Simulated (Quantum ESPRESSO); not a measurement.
GdO:

```
CELL_PARAMETERS angstrom
2.80181 0.00000 0.00000
0.00000 2.80181 0.00000
0.00000 0.00000 2.80181
ATOMIC_POSITIONS crystal
Gd 0.00000 0.00000 0.00000
O 0.50000 0.50000 0.50000
```

The cell comes from a database or a generator and needn't be the stable form of this composition.

Base run:

| Quantity | Value |
| --- | --- |
| Program | Quantum ESPRESSO 7.5 |
| Functional | PBE |
| Potentials or basis | SSSP 1.3 efficiency PBE |
| Cutoff | 748 eV |
| Density cutoff | 5987 eV |
| k mesh | 7 × 7 × 7 |
| Occupations | gaussian, width 0.05 eV |
| Spin | collinear spin, ferromagnetic start |
| Starting moments | [7.0, 0.0] μB |
| Hubbard terms | Gd f U = 1 eV |

Its results: band gap on the k mesh none (metal or under the smearing width); pressure 51.6 GPa; net moment 7.22 μB per cell; site moments Gd +6.91; O +0.02 μB.

Task: The run is repeated on the same cell with these changes: hubbard terms from Gd f U = 1 eV to Gd f U = 5 eV. What comes out?

Result: Band gap on the k mesh none (metal or under the smearing width); pressure 56.5 GPa; net moment 7.22 μB per cell; site moments Gd +6.98; O -0.01 μB.

Caveats: the pressure on the cell as given is tens of GPa; spin-orbit coupling is left out, which moves the levels of the heavy elements; a cell with one magnetic atom can't hold antiferromagnetic order, which such compounds often take.

Cost: of two timed runs behind this (PBE+U single point; inputs of 2 atoms), the shorter took 21 s of wall time and the longer 32 s, on 2 MPI ranks of Arm Neoverse V2. The hosts were shared, so the times are rough.
